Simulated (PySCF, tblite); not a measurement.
# C₄H₄ClGeO₂ radical: geometry, infrared bands and EPR parameters

What infrared bands and EPR parameters should C₄H₄ClGeO₂ radical (`O=C1[CH]C=[C]([GeH2][Cl])O1`) show?

Computed with tblite 0.8.0 and PySCF 2.14.0, with density-fitted response routines of our own, on a single molecule in the gas phase. Atoms count from 0, in the outputs and in this text.

## (1) The starting structure

12 atoms, charge 0, multiplicity 2; geometry from: force field or distance geometry start.

Bonds of the start (Å): O0–C1 1.25, C1–C2 1.48, C2–C3 1.47, C3–C4 1.31, C4–Ge5 1.92, Ge5–Cl6 2.18, C4–O7 1.39, O7–C1 1.41, C2–H8 1.10, C3–H9 1.10, Ge5–H10 1.54, Ge5–H11 1.56.

## (2) Optimising the geometry with GFN2-xTB

Job settings and geometry (Å):

```
{"job": {"kind": "relax", "xc": "GFN2-xTB", "basis": "xTB"}, "charge": 0, "multiplicity": 2}
O     -2.663500     1.699800    -1.075800
C     -1.828600     0.938800    -0.543300
C     -2.013800    -0.168000     0.418600
C     -0.641600    -0.649000     0.649600
C      0.221000     0.056300    -0.042400
Ge     2.132900    -0.137100    -0.126100
Cl     3.127300     0.944800     1.486000
O     -0.446600     1.034200    -0.779100
H     -2.662600    -0.984400     0.082000
H     -0.347600    -1.476600     1.314600
H      2.602900     0.375400    -1.496100
H      2.521400    -1.634800     0.086000
```

Command:

```sh
$ OMP_NUM_THREADS=1 python probes_run.py task.json out
```

The driver reads the jobs from task.json and runs them one after another.

The program printed:

```text
step      E/eV     max force
  0    -684.80053    3.976
  1    -685.16201    3.538
  2    -685.35480    1.413
  3    -685.50202    1.414
  4    -685.66198    1.462
  5    -685.77517    0.969
  6    -685.82354    0.785
  7    -685.85985    0.675
  8    -685.88012    0.545
  9    -685.89534    0.334
 10    -685.90602    0.316
 11    -685.91630    0.382
 12    -685.92592    0.375
 13    -685.93564    0.339
 14    -685.94587    0.371
 15    -685.95453    0.294
 16    -685.96099    0.244
 17    -685.96516    0.157
 18    -685.96830    0.143
 19    -685.97069    0.142
 20    -685.97267    0.137
 21    -685.97425    0.099
 22    -685.97544    0.107
 23    -685.97651    0.122
 24    -685.97791    0.117
 25    -685.97993    0.141
 26    -685.98247    0.158
 27    -685.98498    0.131
 28    -685.98700    0.128
 29    -685.98863    0.136
 30    -685.99033    0.109
 31    -685.99220    0.117
 32    -685.99398    0.137
 33    -685.99568    0.119
 34    -685.99730    0.100
 35    -685.99862    0.092
 36    -685.99948    0.074
 37    -685.99998    0.054
 38    -686.00036    0.056
 39    -686.00071    0.074
 40    -686.00102    0.061
 41    -686.00126    0.041
 42    -686.00146    0.049
 43    -686.00163    0.049
 44    -686.00177    0.036
 45    -686.00187    0.028
 46    -686.00193    0.019
 47    -686.00197    0.017
 48    -686.00199    0.013
 49    -686.00200    0.009
```

Relaxation path: (not every step is listed)

```
step  energy from step 0 (eV)  largest force (eV/Å)
   0                   0.0000                3.9762
   1                  -0.3615                3.5378
   2                  -0.5543                1.4126
   3                  -0.7015                1.4141
   4                  -0.8614                1.4621
   5                  -0.9746                0.9692
   6                  -1.0230                0.7855
   7                  -1.0593                0.6751
   8                  -1.0796                0.5448
  11                  -1.1158                0.3822
  14                  -1.1453                0.3711
  17                  -1.1646                0.1566
  20                  -1.1721                0.1366
  23                  -1.1760                0.1223
  26                  -1.1819                0.1581
  29                  -1.1881                0.1356
  32                  -1.1934                0.1373
  35                  -1.1981                0.0917
  38                  -1.1998                0.0562
  41                  -1.2007                0.0414
  44                  -1.2012                0.0360
  45                  -1.2013                0.0275
  46                  -1.2014                0.0193
  47                  -1.2014                0.0168
  48                  -1.2015                0.0129
  49                  -1.2015                0.0091
```

Distances of close pairs at the start and the end, largest changes first:

```
   bond  before (Å)  after (Å)  change (Å)
  C2–C3       1.472      1.376      -0.096
Ge5–Cl6       2.181      2.092      -0.090
  C3–C4       1.312      1.394      +0.083
  C4–O7       1.395      1.337      -0.057
Ge5–H11       1.562      1.508      -0.054
  O0–C1       1.249      1.206      -0.043
Ge5–H10       1.536      1.500      -0.037
  C1–C2       1.478      1.443      -0.035
```

The final coordinates are the input of the step that follows.

## (3) Vibrational analysis with GFN2-xTB

Job settings and geometry (Å):

```
{"job": {"kind": "ir", "xc": "GFN2-xTB", "basis": "xTB"}, "charge": 0, "multiplicity": 2}
O     -2.442073     1.664963    -1.107968
C     -1.708266     0.865636    -0.581389
C     -1.957257    -0.276395     0.264107
C     -0.737850    -0.833529     0.574546
C      0.240937    -0.067087    -0.056772
Ge     2.193126    -0.093657    -0.139742
Cl     2.912306     1.090594     1.427373
O     -0.315941     0.938660    -0.739964
H     -2.936255    -0.589907     0.564516
H     -0.542138    -1.694620     1.184357
H      2.604035     0.500136    -1.454189
H      2.690574    -1.505478     0.039098
```

The program printed:

```text
mode    cm-1     km/mol
  1      15.0      2.60
  2      60.0      0.50
  3     118.6      2.94
  4     160.8      1.82
  5     265.9      8.07
  6     301.0     19.77
  7     384.5     49.73
  8     435.3     32.58
  9     494.0     33.69
 10     540.1      5.28
 11     613.4      2.63
 12     649.8      3.43
 13     672.6    318.40
 14     681.9     29.22
 15     769.0     19.89
 16     780.6    206.40
 17     811.1     43.12
 18     841.8      5.43
 19     899.6     11.83
 20    1032.4      2.69
 21    1041.7     36.06
 22    1140.6     27.71
 23    1253.6     77.61
 24    1367.9      5.93
 25    1428.6      4.30
 26    1721.6    444.14
 27    1924.3    172.51
 28    2001.9    307.50
 29    3152.7      5.30
 30    3184.8      0.79
```

The strongest bands and the atoms that carry them (share of the mass-weighted mode):

```
cm⁻¹  km/mol                               atoms
 384    49.7                  Cl6 66 %, Ge5 34 %
 673   318.4                  H10 44 %, H11 39 %
 781   206.4                  H11 49 %, H10 48 %
 811    43.1           O7 40 %, C1 25 %, C3 14 %
1254    77.6  C4 39 %, O7 23 %, C2 13 %, H9 11 %
1722   444.1                    C1 64 %, O0 34 %
1924   172.5                  H11 84 %, H10 16 %
2002   307.5                  H10 83 %, H11 15 %
```

## (4) g tensor and hyperfine couplings: B3LYP/def2-TZVP-core+pcH-1

The job, as its differences from that of step 3:

```diff
@@ -1,2 +1,2 @@
-{"job": {"kind": "ir", "xc": "GFN2-xTB", "basis": "xTB"}, "charge": 0, "multiplicity": 2}
+{"job": {"kind": "epr", "basis": "pcH-1"}, "charge": 0, "multiplicity": 2}
 O     -2.442073     1.664963    -1.107968
```

Level: UKS B3LYP, def2-TZVP-core on Ge, pcH-1 on C Cl H O, non-relativistic, mean-field spin-orbit, GIAO.

The program printed:

```text
UKS, coarse grid
  cycle   1  E = -2842.30910294  |g| = 1.50e+00
  cycle   2  E = -2840.95900209  |g| = 1.95e+00
  cycle   3  E = -2842.10997636  |g| = 1.03e+00
  cycle   4  E = -2842.53956414  |g| = 2.55e-01
  cycle   5  E = -2842.54894599  |g| = 1.61e-01
  cycle   6  E = -2842.55966431  |g| = 5.74e-02
  cycle   7  E = -2842.56103675  |g| = 1.71e-02
  cycle   8  E = -2842.56122946  |g| = 7.22e-03
  cycle   9  E = -2842.56127529  |g| = 5.08e-03
  cycle  10  E = -2842.56130017  |g| = 1.83e-03
  cycle  11  E = -2842.56129978  |g| = 9.41e-04
UKS, final grid
  cycle   1  E = -2842.56133757  |g| = 1.53e-03
  cycle   2  E = -2842.56133518  |g| = 2.79e-03
  cycle   3  E = -2842.56133865  |g| = 1.20e-04
  cycle   4  E = -2842.56133866  |g| = 8.47e-05
  cycle   5  E = -2842.56133867  |g| = 3.07e-05
  cycle   6  E = -2842.56133867  |g| = 2.27e-05
E = -2842.56133867 Eh   <S^2> = 0.7682 (exact 0.7500)
g shifts (ppm)      1          2          3
  rmc          -205       -205       -205
  gc             -8         39         42
  oz_so        -222        563       2577
  total        -434        397       2414
hyperfine (MHz)  atom isotope    a_iso     a_fc   dipolar eigenvalues
    0   17O     -19.37     -19.08    -85.74     42.32     43.42
    1   13C     -25.61     -25.63     -2.32     -1.64      3.96
    2   13C      31.38      31.44    -32.76    -31.45     64.21
    3   13C     -27.32     -27.34    -14.10      6.58      7.52
    4   13C      48.95      49.12    -41.93    -38.99     80.92
    5  73Ge       6.93       7.05     -1.21     -0.37      1.58
    6  35Cl       7.88       7.81     -3.79     -3.66      7.45
    7   17O      -0.17      -0.24    -13.11      6.12      6.99
    8    1H     -28.05     -28.05    -15.59     -1.55     17.13
    9    1H       4.33       4.33     -3.52     -0.53      4.05
   10    1H       1.13       1.13     -1.79     -1.41      3.20
   11    1H       0.16       0.16     -1.95     -1.31      3.26
```

Wall time 3.4 min (1 thread of Arm Neoverse V1, shared host); peak memory 1.3 GiB.

Principal g values 2.00189, 2.00272, 2.00473; g(iso) = 2.00311, against 2.00232 for a free electron.

Mean a(iso) over the nuclei that a row names, and the largest dipolar term of the row (other rows stand at the frozen geometry):

```
  nuclei  isotope  a(iso) (MHz)  a(iso) (G, at g = 2.0023)  largest dipolar term (MHz)
      C4      13C          48.9                       17.5                        80.9
      C2      13C          31.4                       11.2                        64.2
      H8       1H         -28.1                      -10.0                        17.1
      C3      13C         -27.3                       -9.7                       -14.1
      C1      13C         -25.6                       -9.1                         4.0
      O0      17O         -19.4                       -6.9                       -85.7
     Cl6     35Cl           7.9                        2.8                         7.4
     Ge5     73Ge           6.9                        2.5                         1.6
      H9       1H           4.3                        1.5                         4.1
H10, H11       1H           0.6                        0.2                         3.3
      O7      17O          -0.2                       -0.1                       -13.1
```

Mulliken spin populations:

```
atom  value (e)
  O0       0.27
  C1      -0.03
  C2       0.41
  C3      -0.14
  C4       0.47
 Ge5       0.00
 Cl6       0.02
  O7       0.01
  H8      -0.02
  H9       0.00
 H10       0.00
 H11       0.00
```

In first order the couplings over 0.8 MHz of 1H, 35Cl give 16 distinct lines over 20.0 G, if the averaged nuclei exchange fast; the same motion can average rows kept apart here too.

The fields below are evaluated on a grid from the run's orbitals.

ELF in a plane through or near 9 of the atoms.

Ten even steps from ' ' (0.00) to '@' (1.00):
```
                                                        
                                                        
                                                        
                                  ..--==--::            
              ....        ....    ..**%%##**--..        
          ..--++++::    ::**##==....##%%**%%##--        
          ..++####==    --%%@@##==::##==++%%%%++..      
          ..==++++--..  ..##..--%%--::######**==        
          ..::..::..--++--**####**::==--::....          
          ....--++**::%%**::++::  **@@%%::              
          ::::..++--==%%**::##++==++::::##%%##--        
          --++==::::--++++##%%::==%%::++@@@@@@%%..      
        ..++%%%%**--..  ..==--%%::%%++%%@@@@@@@@::      
        ..++##%%**..    ..##@@@@%%--..--%%@@@@**        
          --++++--      ==@@@@@@@@--    ::----          
                        --@@@@@@@@::                    
                          ++%%%%++                      
                                                        
                                                        
                                                        
```
The map spans 11.0 Å across and 9.4 Å up, centred on the molecule. Atoms in the plane (x, y in Å): O0 (2.6, 1.9), C1 (1.8, 0.9), C2 (1.9, -0.5), C3 (0.7, -1.1), C4 (-0.2, 0.0), Ge5 (-2.2, 0.1), O7 (0.4, 1.2), H8 (2.9, -1.0), H9 (0.4, -2.1).

On the surface of density 0.002 e/bohr³ the electrostatic potential runs from -1.61 V near O0 to 1.71 V near H11.

The spin density lies nearest to C4 32 %; C2 24 %; O0 21 %; C3 6 % (beta excess).

## (5) Summary of results

| quantity | value |
| --- | --- |
| strongest single infrared mode (GFN2-xTB) | 1722 cm⁻¹, 444 km/mol |
| zero-point energy (GFN2-xTB) | 41.1 kcal/mol |
| g(iso) (B3LYP) | 2.00311 |
| ⟨S²⟩ | 0.768 (exact 0.75) |
| largest a(iso) (averaged by class) | 13C on C4, 48.9 MHz |
| potential on the surface of density 0.002 e/bohr³, 1st and 99th percentile | -1.61 V and 1.71 V |

Over 49 steps the energy fell by 1.201 eV; of the close pairs, C2–C3 changed most, 1.472 to 1.376 Å. All 30 modes are real, so the xTB geometry is a minimum. The strongest single mode, at 1722 cm⁻¹, moves mainly C1 and O0. Unscaled tight-binding wavenumbers are off by several per cent, some by more. Its intensities can rank the bands wrongly. The largest spin populations lie on C4 (0.47 e), C2 (0.41 e). The isotropic g lies 0.8 ppt above the free-electron value. The hyperfine terms hold no scalar relativity, which the heavier nuclei need. These values are for one conformer; the search (at its own cheap level) found 1 more, at 0.05 kcal/mol, and measured spectra average over such forms.
